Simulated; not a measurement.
This script makes vertical energies of changing the electron count of C2H4STe, SMILES C1SC[Te]1 with the DFT code, driven from Python.

`ip_c2h4ste.py`:
```python
"""Vertical ionisation energy of C2H4STe."""

import dft


def energy(molecule, charge=0, unpaired=0):
    calc = molecule.calculation().basis(gaussian="def2-SVPD").functional("r2scan", dispersion="d3bj")
    if charge:
        calc = calc.charge(charge)
    if unpaired:
        calc = calc.spin("collinear", total=unpaired)
    return calc.run(threads=1).report["free_energy_ev"]

geometry = (
    dft.Crystal.molecule()
    .atom("C", [-0.5055, 1.0225, -0.2736])
    .atom("S", [0.7559, 0.6554, 0.9063])
    .atom("C", [0.5368, -1.0515, 0.3014])
    .atom("Te", [-0.896, -0.829, -1.1494])
    .atom("H", [-0.1763, 1.7697, -1.069])
    .atom("H", [-1.4448, 1.4872, 0.2371])
    .atom("H", [1.5382, -1.4104, -0.1439])
    .atom("H", [0.2838, -1.701, 1.1353])
)

# delta-SCF style differences, no relaxation
parent = energy(geometry, 0, 0)
cation = energy(geometry, 1, 1)
print(f"E(N)   = {parent:.5f} eV")
print(f"E(N-1) = {cation:.5f} eV  (1 unpaired)")
print(f"vertical ionisation energy {cation - parent:.3f} eV")
```

What does it cost to change the electron count at this fixed geometry?

At this unrelaxed geometry removing an electron costs 7.73 eV.

The output:

```console
$ python ip_c2h4ste.py
DeckWarning: the engine holds no damping parameters fitted to this dispersion correction and functional, so the run takes those fitted to r2scan beside the three-body term, which d3bj leaves out (hamiltonian.dispersion, under Limitations)
E(N)   = -20262.20807 eV
E(N-1) = -20254.47631 eV  (1 unpaired)
vertical ionisation energy 7.732 eV
```
(Warnings from the package without file and line.)

Notes:
- Total energies depend on the basis set; only differences at equal settings carry meaning.
- The geometry is a force-field or estimated start, not a minimum of this method, and the basis set is short of its limit. All parts are taken at fixed geometry, without zero-point energy. At an unrelaxed start these energies can be a whole eV from those at the minimum, and a small affinity can change sign.
- def2 sets replace the cores of elements past krypton by effective core potentials.
- A dispersion term here runs with damping parameters fitted for another variant or functional.
- Finished in 37 s on 1 thread of Arm Neoverse V1 (shared host), peak memory 0.33 GiB.
